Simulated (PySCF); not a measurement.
# NbP (triplet) at other levels of theory


Method: each script names its method and basis; program: PySCF 2.14.0.

3 further runs of the same task are left out: 3 that didn't finish.

### 1 Where the work starts

NbP (triplet): 2 atoms, charge 0, spin multiplicity 3.

Bond lengths: Nb1–P2 2.546 Å.

### 2 The base run

File input.py:

```python
from pyscf import gto, scf

mol = gto.M(
    atom='Nb 0 0 0; P 0 0 2.546',
    basis='lanl2dz',
    ecp={'Nb': 'lanl2dz', 'P': 'lanl2dz'},
    charge=0,
    spin=2,
    verbose=4,
)
mf = scf.UHF(mol)
mf = mf.newton()
mf.kernel()
mf.dip_moment()
print('orbital energies (hartree):', [e[max(0, n-3):n+3].round(4) for e, n in zip(mf.mo_energy, mol.nelec)])
```

The run is started by

```sh
$ OMP_NUM_THREADS=1 python input.py
```

The program printed:

```text
PySCF version 2.14.0

[INPUT] verbose = 4
[INPUT] num. atoms = 2
[INPUT] num. electrons = 18
[INPUT] charge = 0
[INPUT] spin (= nelec alpha-beta = 2S) = 2
[INPUT] symmetry False subgroup None
[INPUT] Mole.unit = angstrom
[INPUT] Symbol           X                Y                Z      unit          X                Y                Z       unit  Magmom
[INPUT]  1 Nb     0.000000000000   0.000000000000   0.000000000000 AA    0.000000000000   0.000000000000   0.000000000000 Bohr   0.0
[INPUT]  2 P      0.000000000000   0.000000000000   2.546000000000 AA    0.000000000000   0.000000000000   4.811242713143 Bohr   0.0

nuclear repulsion = 13.5100230596229
number of shells = 11
number of NR pGTOs = 55
number of NR cGTOs = 30
basis = lanl2dz
ecp = {'Nb': 'lanl2dz', 'P': 'lanl2dz'}

******** <class 'pyscf.soscf.newton_ah.SecondOrderUHF'> ********
method = SecondOrderUHF
initial guess = minao
damping factor = 0
level_shift factor = 0
DIIS = <class 'pyscf.scf.diis.CDIIS'>
diis_start_cycle = 1
diis_space = 8
diis_damp = 0
SCF conv_tol = 1e-09
SCF conv_tol_grad = None
SCF max_cycles = 50
direct_scf = True
direct_scf_tol = 1e-13
number electrons alpha = 10  beta = 8
******** <class 'pyscf.scf.uhf.UHF'> Newton solver flags ********
SCF tol = 1e-09
conv_tol_grad = None
max. SCF cycles = 50
direct_scf = True
direct_scf_tol = 1e-13
max_cycle_inner = 12
max_stepsize = 0.05
ah_start_tol = 1e+09
ah_level_shift = 0
ah_conv_tol = 1e-12
ah_lindep = 1e-14
ah_start_cycle = 1
ah_max_cycle = 40
ah_grad_trust_region = 2.5
kf_interval = 4
kf_trust_region = 5
canonicalization = True
Set conv_tol_grad to 3.16228e-05

[... the frontier-level lines of each cycle are left out ...]

Initial guess E= -59.7947846992862  |g|= 0.946531
macro= 0  E= -61.2994968302126  delta_E= -1.50471  |g|= 0.600414  3 KF 16 JK
macro= 1  E= -61.7244443714053  delta_E= -0.424948  |g|= 0.230781  3 KF 17 JK
macro= 2  E= -61.8535760985033  delta_E= -0.129132  |g|= 0.0616659  4 KF 19 JK
macro= 3  E= -61.8777238364565  delta_E= -0.0241477  |g|= 0.103603  4 KF 21 JK
macro= 4  E= -61.8981858134099  delta_E= -0.020462  |g|= 0.0189674  4 KF 18 JK
macro= 5  E= -61.9012320742107  delta_E= -0.00304626  |g|= 0.00850211  5 KF 26 JK
macro= 6  E= -61.9022928469832  delta_E= -0.00106077  |g|= 0.00645786  2 KF 7 JK
macro= 7  E= -61.9024845299806  delta_E= -0.000191683  |g|= 0.000249728  3 KF 20 JK
macro= 8  E= -61.9024844754008  delta_E= 5.45798e-08  |g|= 0.000166245  1 KF 7 JK
macro= 9  E= -61.9024844754008  delta_E= 2.84217e-14  |g|= 1.20404e-05  1 KF 2 JK
Canonicalize SCF orbitals
macro X = 10  E=-61.9024844754008  |g|= 1.20404e-05  total 31 KF 164 JK
converged SCF energy = -61.9024844754008  <S^2> = 2.8896695  2S+1 = 3.5438225
Dipole moment(X, Y, Z, Debye): -0.00017, -0.00007, -6.59044
orbital energies (hartree): [array([-0.3126, -0.293 , -0.2397, -0.0051,  0.0343,  0.0443]), array([-0.2904, -0.2619, -0.2445,  0.0018,  0.022 ,  0.024 ])]
```

Run time: 1.8 s. Hardware: 1 thread of Arm Neoverse N1, shared host; peak memory 0.14 GiB.

Base result: E(SCF) = -61.902484 Eh, 10 macro-iterations, ⟨S²⟩ = 2.890, μ = 6.59 D.

⟨S²⟩ = 2.89 against 2.00 for a pure state: the determinant is spin-contaminated. The bond length is a typed value, not an optimised one. No search for the lowest state was made; open d or f shells can end in a higher solution. The triplet is typed in the script; nothing here shows that it is the ground state.

### 3 MP2

Variant 1 changes step after the SCF: none → mp2.

input.py: that of step 2 with these lines changed.

```diff
@@ -1,2 +1,2 @@
-from pyscf import gto, scf
+from pyscf import gto, scf, mp
 
@@ -13,2 +13,3 @@
 mf.kernel()
+mp.MP2(mf).kernel()
 mf.dip_moment()
```

The run is started by

```sh
$ OMP_NUM_THREADS=1 python input.py
```

The program printed:

```text
[... 62 set-up lines left out, the same as in an earlier log ...]
macro= 0  E= -61.2994968302126  delta_E= -1.50471  |g|= 0.600414  3 KF 16 JK
macro= 1  E= -61.7244443714053  delta_E= -0.424948  |g|= 0.230781  3 KF 17 JK
macro= 2  E= -61.8535760985033  delta_E= -0.129132  |g|= 0.0616659  4 KF 19 JK
macro= 3  E= -61.8777238364565  delta_E= -0.0241477  |g|= 0.103603  4 KF 21 JK
macro= 4  E= -61.8981858134099  delta_E= -0.020462  |g|= 0.0189674  4 KF 18 JK
macro= 5  E= -61.9012320742107  delta_E= -0.00304626  |g|= 0.00850211  5 KF 26 JK
macro= 6  E= -61.9022928469832  delta_E= -0.00106077  |g|= 0.00645786  2 KF 7 JK
macro= 7  E= -61.9024845299806  delta_E= -0.000191683  |g|= 0.000249728  3 KF 20 JK
macro= 8  E= -61.9024844754008  delta_E= 5.45798e-08  |g|= 0.000166245  1 KF 7 JK
macro= 9  E= -61.9024844754008  delta_E= 2.84217e-14  |g|= 1.20404e-05  1 KF 2 JK
Canonicalize SCF orbitals
macro X = 10  E=-61.9024844754008  |g|= 1.20404e-05  total 31 KF 164 JK
converged SCF energy = -61.9024844754008  <S^2> = 2.8896695  2S+1 = 3.5438225

******** <class 'pyscf.mp.ump2.UMP2'> ********
nocc = (np.int64(10), np.int64(8)), nmo = (30, 30)
E(UMP2) = -62.0227556503795  E_corr = -0.120271174978682
E(SCS-UMP2) = -62.0165359707204  E_corr = -0.114051495319616
E_corr(same-spin) = -0.0349314399863103
E_corr(oppo-spin) = -0.0853397349923716
Dipole moment(X, Y, Z, Debye): -0.00017, -0.00007, -6.59044
orbital energies (hartree): [array([-0.3126, -0.293 , -0.2397, -0.0051,  0.0343,  0.0443]), array([-0.2904, -0.2619, -0.2445,  0.0018,  0.022 ,  0.024 ])]
```

Wall time 1.9 s (1 thread of Arm Neoverse N1, shared host).

Outcome: E(SCF) = -61.902484 Eh (no change), 10 macro-iterations, E(MP2) − E(SCF) = -0.12027 Eh, ⟨S²⟩ = 2.890, μ = 6.59 D (of the SCF density).

### 4 Population analysis

Variant 2 changes step after the SCF: none → analyze.

input.py: that of step 2 with these lines changed.

```diff
@@ -13,2 +13,3 @@
 mf.kernel()
+mf.mulliken_pop()
 mf.dip_moment()
```

The run is started by

```sh
$ OMP_NUM_THREADS=1 python input.py
```

The program printed:

```text
[... 62 set-up lines left out, the same as in an earlier log ...]
macro= 0  E= -61.2994968302126  delta_E= -1.50471  |g|= 0.600414  3 KF 16 JK
macro= 1  E= -61.7244443714053  delta_E= -0.424948  |g|= 0.230781  3 KF 17 JK
macro= 2  E= -61.8535760985033  delta_E= -0.129132  |g|= 0.0616659  4 KF 19 JK
macro= 3  E= -61.8777238364565  delta_E= -0.0241477  |g|= 0.103603  4 KF 21 JK
macro= 4  E= -61.8981858134099  delta_E= -0.020462  |g|= 0.0189674  4 KF 18 JK
macro= 5  E= -61.9012320742107  delta_E= -0.00304626  |g|= 0.00850211  5 KF 26 JK
macro= 6  E= -61.9022928469832  delta_E= -0.00106077  |g|= 0.00645786  2 KF 7 JK
macro= 7  E= -61.9024845299806  delta_E= -0.000191683  |g|= 0.000249728  3 KF 20 JK
macro= 8  E= -61.9024844754008  delta_E= 5.45798e-08  |g|= 0.000166245  1 KF 7 JK
macro= 9  E= -61.9024844754008  delta_E= 2.84217e-14  |g|= 1.20404e-05  1 KF 2 JK
Canonicalize SCF orbitals
macro X = 10  E=-61.9024844754008  |g|= 1.20404e-05  total 31 KF 164 JK
converged SCF energy = -61.9024844754008  <S^2> = 2.8896695  2S+1 = 3.5438225
 ** Mulliken pop       alpha | beta **
pop of  0 Nb 4s        0.99851 | 0.99798
pop of  0 Nb 5s        0.06770 | 0.09913
pop of  0 Nb 6s        0.09621 | 0.17799
pop of  0 Nb 4px       0.99778 | 0.99693
pop of  0 Nb 4py       0.99609 | 0.99741
pop of  0 Nb 4pz       0.99655 | 0.99373
pop of  0 Nb 5px       0.05256 | 0.00766
pop of  0 Nb 5py       0.03602 | 0.00379
pop of  0 Nb 5pz       0.03495 | 0.07597
pop of  0 Nb 6px       0.02525 | 0.00002
pop of  0 Nb 6py       0.01368 | -0.00011
pop of  0 Nb 6pz       0.00731 | 0.00899
pop of  0 Nb 4dxy      0.39054 | 0.00000
pop of  0 Nb 4dyz      0.14477 | 0.73752
pop of  0 Nb 4dz^2     0.13736 | 0.08560
pop of  0 Nb 4dxz      0.64053 | 0.69594
pop of  0 Nb 4dx2-y2    0.30379 | 0.00000
pop of  0 Nb 5dxy      0.08885 | 0.00001
pop of  0 Nb 5dyz      0.06666 | 0.22555
pop of  0 Nb 5dz^2     0.03837 | 0.04259
pop of  0 Nb 5dxz      0.17656 | 0.24868
pop of  0 Nb 5dx2-y2    0.06912 | 0.00001
pop of  1 P 3s        0.46317 | 0.44675
pop of  1 P 4s        0.50347 | 0.43507
pop of  1 P 3px       0.40910 | 0.02350
pop of  1 P 3py       0.39803 | 0.01750
pop of  1 P 3pz       0.36927 | 0.26568
pop of  1 P 4px       0.52896 | 0.02726
pop of  1 P 4py       0.51400 | 0.01833
pop of  1 P 4pz       0.43484 | 0.37050
In total            10.00000 | 8.00000
 ** Mulliken atomic charges   ( Nelec_alpha | Nelec_beta ) **
charge of  0Nb =      0.22544  (     6.37916      6.39540 )
charge of  1P =     -0.22544  (     3.62084      1.60460 )
Dipole moment(X, Y, Z, Debye): -0.00017, -0.00007, -6.59044
orbital energies (hartree): [array([-0.3126, -0.293 , -0.2397, -0.0051,  0.0343,  0.0443]), array([-0.2904, -0.2619, -0.2445,  0.0018,  0.022 ,  0.024 ])]
```

It took 1.9 s on 1 thread of Arm Neoverse N1, shared host.

Outcome: E(SCF) = -61.902484 Eh (no change), 10 macro-iterations, ⟨S²⟩ = 2.890, μ = 6.59 D.

### 5 Geometry optimisation

Variant 3 changes step after the SCF: none → optimize.

input.py: that of step 2 with these lines changed.

```diff
@@ -1,2 +1,3 @@
 from pyscf import gto, scf
+from pyscf.geomopt.geometric_solver import optimize
 
@@ -13,3 +14,5 @@
 mf.kernel()
-mf.dip_moment()
+mol_eq = optimize(mf, maxsteps=30)
+print('optimised geometry (angstrom)')
+print(mol_eq.tostring('raw'))
 print('orbital energies (hartree):', [e[max(0, n-3):n+3].round(4) for e, n in zip(mf.mo_energy, mol.nelec)])
```

The run is started by

```sh
$ OMP_NUM_THREADS=1 python input.py
```

The program printed:

```text
[... 62 set-up lines left out, the same as in an earlier log ...]
macro= 0  E= -61.2994968302126  delta_E= -1.50471  |g|= 0.600414  3 KF 16 JK
macro= 1  E= -61.7244443714053  delta_E= -0.424948  |g|= 0.230781  3 KF 17 JK
macro= 2  E= -61.8535760985033  delta_E= -0.129132  |g|= 0.0616659  4 KF 19 JK
macro= 3  E= -61.8777238364565  delta_E= -0.0241477  |g|= 0.103603  4 KF 21 JK
macro= 4  E= -61.8981858134099  delta_E= -0.020462  |g|= 0.0189674  4 KF 18 JK
macro= 5  E= -61.9012320742107  delta_E= -0.00304626  |g|= 0.00850211  5 KF 26 JK
macro= 6  E= -61.9022928469832  delta_E= -0.00106077  |g|= 0.00645786  2 KF 7 JK
macro= 7  E= -61.9024845299806  delta_E= -0.000191683  |g|= 0.000249728  3 KF 20 JK
macro= 8  E= -61.9024844754008  delta_E= 5.45798e-08  |g|= 0.000166245  1 KF 7 JK
macro= 9  E= -61.9024844754008  delta_E= 2.84217e-14  |g|= 1.20404e-05  1 KF 2 JK
Canonicalize SCF orbitals
macro X = 10  E=-61.9024844754008  |g|= 1.20404e-05  total 31 KF 164 JK
converged SCF energy = -61.9024844754008  <S^2> = 2.8896695  2S+1 = 3.5438225
Create scanner for <class 'pyscf.grad.uhf.Gradients'>
Create scanner for <class 'pyscf.soscf.newton_ah.SecondOrderUHF'>
input.py

Current date and time:

#|     Arguments passed to driver run_optimizer():      |#
logIni                    <dir>
maxiter                   30
----------------------------------------------------------
Custom engine selected.
Bonds will be generated from interatomic distances less than 1.20 times sum of covalent radii
6 internal coordinates being used (instead of 6 Cartesians)
Internal coordinate system (atoms numbered from 1):
Distance 1-2
Translation-X 1-2
Translation-Y 1-2
Translation-Z 1-2
Rotation-A 1-2
Rotation-B 1-2
Rotation-C 1-2
> ===== Optimization Info: ====
> Job type: Energy minimization
> Maximum number of optimization cycles: 30
> Initial / maximum trust radius (Angstrom): 0.100 / 0.300
> Convergence Criteria:
> Will converge when all 5 criteria are reached:
>  |Delta-E| < 1.00e-06
>  RMS-Grad  < 3.00e-04
>  Max-Grad  < 4.50e-04
>  RMS-Disp  < 1.20e-03
>  Max-Disp  < 1.80e-03
> === End Optimization Info ===

Geometry optimization cycle 1
Cartesian coordinates (Angstrom)
 Atom        New coordinates             dX        dY        dZ
  Nb   0.000000   0.000000   0.000000    0.000000  0.000000  0.000000
   P   0.000000   0.000000   2.546000    0.000000  0.000000  0.000000

WARN: Mole.unit (angstrom) is changed to Bohr

New geometry
   1 Nb     0.000000000000   0.000000000000   0.000000000000 AA    0.000000000000   0.000000000000   0.000000000000 Bohr
   2 P      0.000000000000   0.000000000000   2.546000000000 AA    0.000000000000   0.000000000000   4.811242713143 Bohr

******** <class 'pyscf.scf.hf.SecondOrderUHF_Scanner'> ********
method = SecondOrderUHF_Scanner
initial guess = minao
damping factor = 0
level_shift factor = 0
DIIS = <class 'pyscf.scf.diis.CDIIS'>
diis_start_cycle = 1
diis_space = 8
diis_damp = 0
SCF conv_tol = 1e-09
SCF conv_tol_grad = None
SCF max_cycles = 50
direct_scf = True
direct_scf_tol = 1e-13
number electrons alpha = 10  beta = 8
******** <class 'pyscf.scf.uhf.UHF'> Newton solver flags ********
SCF tol = 1e-09
conv_tol_grad = None
max. SCF cycles = 50
direct_scf = True
direct_scf_tol = 1e-13
max_cycle_inner = 12
max_stepsize = 0.05
ah_start_tol = 1e+09
ah_level_shift = 0
ah_conv_tol = 1e-12
ah_lindep = 1e-14
ah_start_cycle = 1
ah_max_cycle = 40
ah_grad_trust_region = 2.5
kf_interval = 4
kf_trust_region = 5
canonicalization = True
Set conv_tol_grad to 3.16228e-05
[... the frontier-level lines of each cycle are left out ...]
Initial guess E= -61.902484475663  |g|= 4.75986e-06
macro= 0  E= -61.9024844757253  delta_E= -6.22435e-11  |g|= 4.75986e-06  1 KF 2 JK
Canonicalize SCF orbitals
macro X = 1  E=-61.9024844757253  |g|= 4.75986e-06  total 2 KF 4 JK
converged SCF energy = -61.9024844757253  <S^2> = 2.8896656  2S+1 = 3.5438203

******** <class 'pyscf.grad.rhf.Gradients_Scanner'> for <class 'pyscf.scf.hf.SecondOrderUHF_Scanner'> ********
unit = Eh/Bohr
--------------- SecondOrderUHF_Scanner gradients ---------------
         x                y                z
0 Nb     0.0000008124     0.0000003122     0.0003393983
1 P    -0.0000008124    -0.0000003122    -0.0003393983
----------------------------------------------
cycle 1: E = -61.9024844757  dE = -61.9025  norm(grad) = 0.000479983
Step    0 : Gradient = 3.394e-04/3.394e-04 (rms/max) Energy = -61.9024844757
Hessian Eigenvalues: 5.00000e-02 5.00000e-02 5.00000e-02 ... 5.00000e-02 5.00000e-02 8.39956e-02

Geometry optimization cycle 2
Cartesian coordinates (Angstrom)
 Atom        New coordinates             dX        dY        dZ
  Nb  -0.000019  -0.000007  -0.001069   -0.000019 -0.000007 -0.001069
   P   0.000019   0.000007   2.547069    0.000019  0.000007  0.001069
New geometry
   1 Nb    -0.000018958836  -0.000007286828  -0.001069114943 AA   -0.000035827008  -0.000013770109  -0.002020334439 Bohr
   2 P      0.000018958836   0.000007286828   2.547069114944 AA    0.000035827008   0.000013770109   4.813263047582 Bohr

******** <class 'pyscf.scf.hf.SecondOrderUHF_Scanner'> ********
method = SecondOrderUHF_Scanner
initial guess = minao
damping factor = 0
level_shift factor = 0
DIIS = <class 'pyscf.scf.diis.CDIIS'>
diis_start_cycle = 1
diis_space = 8
diis_damp = 0
SCF conv_tol = 1e-09
SCF conv_tol_grad = None
SCF max_cycles = 50
direct_scf = True
direct_scf_tol = 1e-13
number electrons alpha = 10  beta = 8
******** <class 'pyscf.scf.uhf.UHF'> Newton solver flags ********
SCF tol = 1e-09
conv_tol_grad = None
max. SCF cycles = 50
direct_scf = True
direct_scf_tol = 1e-13
max_cycle_inner = 12
max_stepsize = 0.05
ah_start_tol = 1e+09
ah_level_shift = 0
ah_conv_tol = 1e-12
ah_lindep = 1e-14
ah_start_cycle = 1
ah_max_cycle = 40
ah_grad_trust_region = 2.5
kf_interval = 4
kf_trust_region = 5
canonicalization = True
Set conv_tol_grad to 3.16228e-05
Initial guess E= -61.9024852497149  |g|= 0.000205513
macro= 0  E= -61.9024854918568  delta_E= -2.42142e-07  |g|= 3.79256e-05  2 KF 11 JK
macro= 1  E= -61.9024854918568  delta_E= 0  |g|= 1.04878e-05  1 KF 2 JK
Canonicalize SCF orbitals
macro X = 2  E=-61.9024854918568  |g|= 1.04878e-05  total 4 KF 16 JK
converged SCF energy = -61.9024854918568  <S^2> = 2.8911319  2S+1 = 3.5446477

******** <class 'pyscf.grad.rhf.Gradients_Scanner'> for <class 'pyscf.scf.hf.SecondOrderUHF_Scanner'> ********
unit = Eh/Bohr
--------------- SecondOrderUHF_Scanner gradients ---------------
         x                y                z
0 Nb     0.0000003410     0.0000000541     0.0001650396
1 P    -0.0000003410    -0.0000000541    -0.0001650396
----------------------------------------------
cycle 2: E = -61.9024854919  dE = -1.01613e-06  norm(grad) = 0.000233402
Step    1 : Displace = 1.069e-03/1.069e-03 (rms/max) Trust = 1.000e-01 (=) Grad = 1.650e-04/1.650e-04 (rms/max) E (change) = -61.9024854919 (-1.016e-06) Quality = 1.482
Hessian Eigenvalues: 4.31479e-02 5.00000e-02 5.00000e-02 ... 5.00000e-02 5.00001e-02 5.00039e-02

Geometry optimization cycle 3
Cartesian coordinates (Angstrom)
 Atom        New coordinates             dX        dY        dZ
  Nb  -0.000034  -0.000010  -0.002081   -0.000015 -0.000002 -0.001012
   P   0.000034   0.000010   2.548081    0.000015  0.000002  0.001012
New geometry
   1 Nb    -0.000034361292  -0.000009706760  -0.002081081451 AA   -0.000064933432  -0.000018343119  -0.003932673985 Bohr
   2 P      0.000034361292   0.000009706760   2.548081081451 AA    0.000064933432   0.000018343119   4.815175387127 Bohr

******** <class 'pyscf.scf.hf.SecondOrderUHF_Scanner'> ********
method = SecondOrderUHF_Scanner
initial guess = minao
damping factor = 0
level_shift factor = 0
DIIS = <class 'pyscf.scf.diis.CDIIS'>
diis_start_cycle = 1
diis_space = 8
diis_damp = 0
SCF conv_tol = 1e-09
SCF conv_tol_grad = None
SCF max_cycles = 50
direct_scf = True
direct_scf_tol = 1e-13
number electrons alpha = 10  beta = 8
******** <class 'pyscf.scf.uhf.UHF'> Newton solver flags ********
SCF tol = 1e-09
conv_tol_grad = None
max. SCF cycles = 50
direct_scf = True
direct_scf_tol = 1e-13
max_cycle_inner = 12
max_stepsize = 0.05
ah_start_tol = 1e+09
ah_level_shift = 0
ah_conv_tol = 1e-12
ah_lindep = 1e-14
ah_start_cycle = 1
ah_max_cycle = 40
ah_grad_trust_region = 2.5
kf_interval = 4
kf_trust_region = 5
canonicalization = True
Set conv_tol_grad to 3.16228e-05
Initial guess E= -61.9024855926337  |g|= 0.000193996
macro= 0  E= -61.9024858118276  delta_E= -2.19194e-07  |g|= 3.59254e-05  2 KF 14 JK
macro= 1  E= -61.9024858118276  delta_E= 2.84217e-14  |g|= 1.15624e-05  1 KF 2 JK
Canonicalize SCF orbitals
macro X = 2  E=-61.9024858118276  |g|= 1.15624e-05  total 4 KF 19 JK
converged SCF energy = -61.9024858118276  <S^2> = 2.8925774  2S+1 = 3.5454632

******** <class 'pyscf.grad.rhf.Gradients_Scanner'> for <class 'pyscf.scf.hf.SecondOrderUHF_Scanner'> ********
unit = Eh/Bohr
--------------- SecondOrderUHF_Scanner gradients ---------------
         x                y                z
0 Nb     0.0000002599     0.0000002089     0.0000026051
1 P    -0.0000002599    -0.0000002089    -0.0000026051
----------------------------------------------
cycle 3: E = -61.9024858118  dE = -3.19971e-07  norm(grad) = 3.71423e-06
Step    2 : Displace = 1.012e-03/1.012e-03 (rms/max) Trust = 1.414e-01 (+) Grad = 2.626e-06/2.626e-06 (rms/max) E (change) = -61.9024858118 (-3.200e-07) Quality = 1.014
Hessian Eigenvalues: 4.31479e-02 5.00000e-02 5.00000e-02 ... 5.00000e-02 5.00001e-02 5.00039e-02
Converged! =D

    #| If this code has benefited your research, please support us by citing: |#
    #| Wang, L.-P.; Song, C.C. (2016) "Geometry optimization made simple with |#
    #| translation and rotation coordinates", J. Chem, Phys. 144, 214108.     |#
    #|                                     |#
optimised geometry (angstrom)
Nb         -0.00003436       -0.00000971       -0.00208108
P           0.00003436        0.00000971        2.54808108
orbital energies (hartree): [array([-0.3126, -0.293 , -0.2397, -0.0051,  0.0343,  0.0443]), array([-0.2904, -0.2619, -0.2445,  0.0018,  0.022 ,  0.024 ])]
```

Run time: 3.7 s. Hardware: 1 thread of Arm Neoverse N1, shared host.

This run: at the starting geometry E(SCF) = -61.902484 Eh (no change), 10 macro-iterations, ⟨S²⟩ = 2.890, optimised bond 2.550 Å in 3 steps; the optimisation lowers the energy by 0.000 eV.

Step by step:

| step | energy from step 1 (hartree) |
| --- | --- |
| 1 | 0.000000 |
| 2 | -0.000001 |
| 3 | -0.000001 |

The bond:

| bond | before (Å) | after (Å) | change (Å) |
| --- | --- | --- | --- |
| Nb1–P2 | 2.546 | 2.550 | +0.004 |

### 6 Comparison

| run | E(SCF) (hartree) | from base (eV) | cycles | gap, α spin (eV) | SCF dipole (D) | after the SCF |
| --- | --- | --- | --- | --- | --- | --- |
| base | -61.902484 | 0 | 10 macro | 6.38 | 6.59 | n/a |
| MP2 | -61.902484 | 0.0000 | 10 macro | 6.38 | 6.59 | MP2 correlation -3.273 eV |
| population analysis | -61.902484 | 0.0000 | 10 macro | 6.38 | 6.59 | n/a |
| geometry optimisation | -61.902484 | 0.0000 | 10 macro | 6.38 | n/a | bond 2.550 Å, 0.000 eV |

SCF columns refer to the geometry typed in the script.

Wall time on 1 thread of Arm Neoverse N1, shared host, start-up included: base 1.8 s; MP2 1.9 s; population analysis 1.9 s; geometry optimisation 3.7 s.

**Reading.** Total energies from different bases, Hamiltonians or methods carry different errors, so properties are taken as differences within one set-up.
